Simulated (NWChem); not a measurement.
ethylene glycol (C₂H₆O₂); SMILES OCCO

```xyz
10

O     -0.5831    -1.3076    -0.1812
C      0.5992    -0.6760     0.2547
C      0.5553     0.7329    -0.2941
O     -0.5948     1.3990     0.1348
H     -0.7096    -2.1191     0.3178
H      0.6451    -0.6296     1.3599
H      1.5076    -1.1991    -0.1046
H      1.4342     1.2977     0.0561
H      0.6160     0.6830    -1.4015
H     -1.3174     0.7746    -0.0138
```
Atoms are numbered in this order, from 1.

Results from NWChem. Pople sets run with spherical d functions. The geometry was optimised at PBE0/def2-SVP. Static field.

Task: Among these, which level gives the highest value of “isotropic polarisability (bohr³)”?
(A) PBE/6-31+G*
(B) B3LYP/6-31+G*
(C) CAM-B3LYP/6-31+G*
(D) LC-BLYP (range parameter 0.33 per bohr)/6-31+G*

Result: A, PBE/6-31+G*. Values: CAM-B3LYP/6-31+G* 33.6; LC-BLYP (range parameter 0.33 per bohr)/6-31+G* 34.2; B3LYP/6-31+G* 34.2; PBE/6-31+G* 35.8
